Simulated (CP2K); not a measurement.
# CH6GeN− (SMILES N[CH2][GeH2-]), run twice

Aim: energy and gradient of CH6GeN− at MNDO.

The results are computed with CP2K 2026.2.

4 further runs of the same task are left out: 1 that didn't finish, 3 set aside as unsound or not needed.

## (1) The system as given

CH6GeN−: 9 atoms, total charge -1, spin state singlet. SMILES: `N[CH2][GeH2-]`. The shape comes from GFN2-xTB, which is rough for such elements, and wasn't checked as a minimum. This is one conformer, not always the lowest.

Bond lengths: N1–C2 1.469 Å, C2–Ge3 2.068 Å, N1–H4 1.017 Å, N1–H5 1.024 Å, C2–H6 1.101 Å, C2–H7 1.102 Å, Ge3–H8 1.744 Å, Ge3–H9 1.718 Å. Some angles: N1–C2–Ge3 108.1°, N1–C2–H6 107.0°, N1–C2–H7 111.6°, Ge3–C2–H6 111.2°, Ge3–C2–H7 112.6°, C2–N1–H4 106.1°, C2–N1–H5 110.9°, C2–Ge3–H8 90.3°, C2–Ge3–H9 90.9°, H6–C2–H7 106.2°.

## (2) The input as first written

Input file mol.inp:

```
&GLOBAL
    PROJECT_NAME mol
    RUN_TYPE ENERGY_FORCE
    PRINT_LEVEL MEDIUM
&END

&FORCE_EVAL
    METHOD QS
    &DFT
        CHARGE 3
        MULTIPLICITY 1
        &QS
            METHOD MNDO
            EPS_DEFAULT 1.0E-10
            &SE
                &COULOMB
                    CUTOFF [angstrom] 50
                    RC_RANGE [angstrom] 0
                &END
                &EXCHANGE
                    CUTOFF [angstrom] 50
                    RC_RANGE [angstrom] 0
                &END
            &END
        &END
        &POISSON
            PERIODIC NONE
            POISSON_SOLVER ANALYTIC
        &END
        # SCF settings
        &SCF
            SCF_GUESS ATOMIC
            EPS_SCF 1.0E-06
            MAX_SCF 52
            &DIAGONALIZATION
                ALGORITHM STANDARD
            &END
            &MIXING
                METHOD DIRECT_P_MIXING
                ALPHA 0.4
            &END
        &END
        # extra output
        &PRINT
            &MOMENTS
                PERIODIC F
                REFERENCE COM
                MAX_MOMENT 1
            &END
            &MO ON
                ENERGIES T
                OCCUPATION_NUMBERS T
                NDIGITS 6
                &EACH
                    QS_SCF 0
                &END
                ADD_LAST NUMERIC
            &END
            &HIRSHFELD OFF
            &END
        &END
    &END
    # structure
    &SUBSYS
        &CELL
            ABC [angstrom] 12.4 13.7 13.8
            PERIODIC NONE
        &END
        &COORD
            N     -0.897210     0.633630    -0.942700
            C      0.206330     0.555570     0.023260
            Ge    -0.332650    -0.778570     1.509020
            H     -1.124400    -0.326850    -1.189370
            H     -0.593850     1.088530    -1.808020
            H      0.350200     1.568590     0.429880
            H      1.154760     0.282380    -0.466220
            H     -0.064510    -2.114040     0.420630
            H      1.301340    -0.909240     2.023520
        &END
        &TOPOLOGY
            &CENTER_COORDINATES
            &END
        &END
    &END
    # extra output
    &PRINT
        &FORCES ON
        &END
    &END
&END
```

Started as:

```
$ OMP_NUM_THREADS=1 cp2k.psmp -i mol.inp -o mol.out
```

What it wrote:

```text
CP2K| version string:                                       CP2K version 2026.2
[...]
 GLOBAL| Method name                                                        CP2K
[...]
 GLOBAL| Run type                                                   ENERGY_FORCE
[...]
                             - Atoms:                                          9
[...]
                             - Spherical basis functions:                     18
[...]
 Number of electrons:                                                         16
[...]
     1 P_Mix/Diag. 0.40E+00    0.0     0.80056642       -11.5212566034 -1.15E+01
[...]
    34 DIIS/Diag.  0.17E-06    0.0     0.00000045       -16.6224492731  1.31E-12
  *** SCF run converged in    34 steps ***
  Core-core repulsion energy [eV]:                            929.72364443842866
  Core Hamiltonian energy [eV]:                              -684.03070698050828
  Two-electron integral energy [eV]:                        -1396.02557053038663
  Electronic energy [eV]:                                   -1382.04349224570160
  Total energy [eV]:                                         -452.31984780727305
  Atomic reference energy [eV]:                               500.50126687951524
  Heat of formation [kcal/mol]:                              1111.09000715566640
[...]
 SE_DIPOLE| Moment [Debye]          1.09362933      -2.13560684       4.70206088
 SE_DIPOLE| Derivative [a.u.]       0.00000000       0.00000000       0.00000000
 ENERGY| Total FORCE_EVAL ( QS ) energy [hartree]            -16.622449273130798
 FORCES| Atomic forces [hartree/bohr]
 FORCES|   Atom     x               y               z               |f|
 FORCES|      1  1.28427491E-01 -6.11683943E-02  2.16348672E-02   1.43886276E-01
 FORCES|      2 -1.29069316E-01  6.07479235E-02 -5.36969690E-02   1.52422318E-01
 FORCES|      3  7.52681226E-02 -4.72393231E-02  3.89365569E-02   9.70200979E-02
 FORCES|      4 -2.57943430E-02 -1.93677797E-03 -1.03625449E-02   2.78654190E-02
 FORCES|      5 -3.38842344E-02  5.18346073E-02 -1.43030407E-02   6.35574136E-02
 FORCES|      6  7.69809049E-03  2.00135691E-02  1.03429070E-02   2.38071264E-02
 FORCES|      7  3.48315235E-02 -3.80768630E-02 -8.54277829E-03   5.23073760E-02
 FORCES|      8 -2.08344176E-02  1.19131216E-02  4.14269102E-03   2.43548211E-02
 FORCES|      9 -3.66429166E-02  3.91213695E-03  1.18483107E-02   3.87090508E-02
 FORCES| Sum    -3.81639165E-16 -3.05311332E-16  2.84494650E-16
 FORCES| Total atomic force                                       5.65509211E-16
[...]
```

It took 0.28 s on 1 thread of Arm Neoverse V1, shared host.

## (3) What went wrong

The run finished; that doesn't make the result usable.

What is wrong: the charge typed isn't that of the species meant. To mend it: charge -1 in place of 3.

## (4) The mended input

Input file gas.inp:

```
&GLOBAL
  PROJECT_NAME gas
  RUN_TYPE ENERGY_FORCE
  PRINT_LEVEL MEDIUM
&END

&FORCE_EVAL
  METHOD QUICKSTEP
  &DFT
    CHARGE -1
    ! Quickstep
    &QS
      METHOD MNDO
      EPS_DEFAULT 1.0E-10
      &SE
        &COULOMB
          CUTOFF [angstrom] 50
          RC_RANGE [angstrom] 0
        &END
        &EXCHANGE
          CUTOFF [angstrom] 50
          RC_RANGE [angstrom] 0
        &END
      &END
    &END
    ! no periodic images
    &POISSON
      PERIODIC NONE
      POISSON_SOLVER ANALYTIC
    &END
    &SCF
      SCF_GUESS ATOMIC
      EPS_SCF 1.0E-06
      MAX_SCF 80
      &DIAGONALIZATION
        ALGORITHM STANDARD
      &END
      &MIXING
        METHOD DIRECT_P_MIXING
        ALPHA 0.4
      &END
    &END
    &PRINT
      &MOMENTS
        PERIODIC F
        REFERENCE COM
        MAX_MOMENT 1
      &END
      &MO ON
        ENERGIES T
        OCCUPATION_NUMBERS T
        NDIGITS 6
        &EACH
          QS_SCF 0
        &END
        ADD_LAST NUMERIC
      &END
      &HIRSHFELD OFF
      &END
    &END
  &END
  &SUBSYS
    ! vacuum box
    &CELL
      ABC 12.4 13.7 13.8
      PERIODIC NONE
    &END
    &COORD
      N     -0.897210     0.633630    -0.942700
      C      0.206330     0.555570     0.023260
      Ge    -0.332650    -0.778570     1.509020
      H     -1.124400    -0.326850    -1.189370
      H     -0.593850     1.088530    -1.808020
      H      0.350200     1.568590     0.429880
      H      1.154760     0.282380    -0.466220
      H     -0.064510    -2.114040     0.420630
      H      1.301340    -0.909240     2.023520
    &END
    &TOPOLOGY
      &CENTER_COORDINATES
      &END
    &END
  &END
  ! extra output
  &PRINT
    &FORCES ON
    &END
  &END
&END
```

Started as:

```
$ OMP_NUM_THREADS=1 cp2k.psmp -i gas.inp > gas.out 2>&1
```

What it wrote:

```text
CP2K| version string:                                       CP2K version 2026.2
[...]
 GLOBAL| Method name                                                        CP2K
[...]
 GLOBAL| Run type                                                   ENERGY_FORCE
[...]
                             - Atoms:                                          9
[...]
                             - Spherical basis functions:                     18
[...]
 Number of electrons:                                                         20
[...]
     1 P_Mix/Diag. 0.40E+00    0.0     0.87074851       -13.5014607390 -1.35E+01
[...]
    17 DIIS/Diag.  0.40E-06    0.0     0.00000082       -18.3320798730 -1.21E-11
  *** SCF run converged in    17 steps ***
  Core-core repulsion energy [eV]:                            929.72364443842866
  Core Hamiltonian energy [eV]:                              -774.36816878580453
  Two-electron integral energy [eV]:                        -1308.39347592932063
  Electronic energy [eV]:                                   -1428.56490675046484
  Total energy [eV]:                                         -498.84126231203618
  Atomic reference energy [eV]:                               500.50126687951524
  Heat of formation [kcal/mol]:                                38.28061776248843
[...]
 SE_DIPOLE| Moment [Debye]          1.14349376      -1.34296376       0.86781184
 SE_DIPOLE| Derivative [a.u.]       0.00000000       0.00000000       0.00000000
 ENERGY| Total FORCE_EVAL ( QS ) energy [hartree]            -18.332079872956427
 FORCES| Atomic forces [hartree/bohr]
 FORCES|   Atom     x               y               z               |f|
 FORCES|      1  2.53291826E-03 -1.32663880E-03 -9.62212340E-05   2.86092711E-03
 FORCES|      2 -2.97148064E-02 -9.64962873E-03  7.53764482E-03   3.21387795E-02
 FORCES|      3  6.39358869E-02 -2.39192875E-02 -3.32324021E-02   7.59231354E-02
 FORCES|      4 -1.85014847E-04  8.64564351E-03 -7.63494128E-03   1.15357579E-02
 FORCES|      5 -3.28883998E-04 -8.64720255E-03  6.52117660E-03   1.08354982E-02
 FORCES|      6  3.68322396E-03  8.60065138E-03  5.88933859E-03   1.10553902E-02
 FORCES|      7  9.83932414E-03 -4.65944354E-03 -1.43658427E-03   1.09811879E-02
 FORCES|      8 -1.21331070E-02  2.71225887E-02  2.71369697E-02   4.02400575E-02
 FORCES|      9 -3.76295410E-02  3.83331751E-03 -4.68498082E-03   3.81133274E-02
 FORCES| Sum     9.02056208E-17  1.11022302E-16 -1.24900090E-16
 FORCES| Total atomic force                                       1.89902707E-16
[...]
```

It took 0.26 s on 1 thread of Arm Neoverse V1, shared host.

## (5) What came out

Level: MNDO.

| quantity | value |
| --- | --- |
| total energy | -18.33208 Eh |
| HOMO energy | -1.31 eV |
| heat of formation at this unrelaxed shape | 38.3 kcal/mol |
| largest force on an atom | 3.904 eV/Å |

The largest force is 3.90 eV/Å: the shape isn't a stationary point for this species at this level.
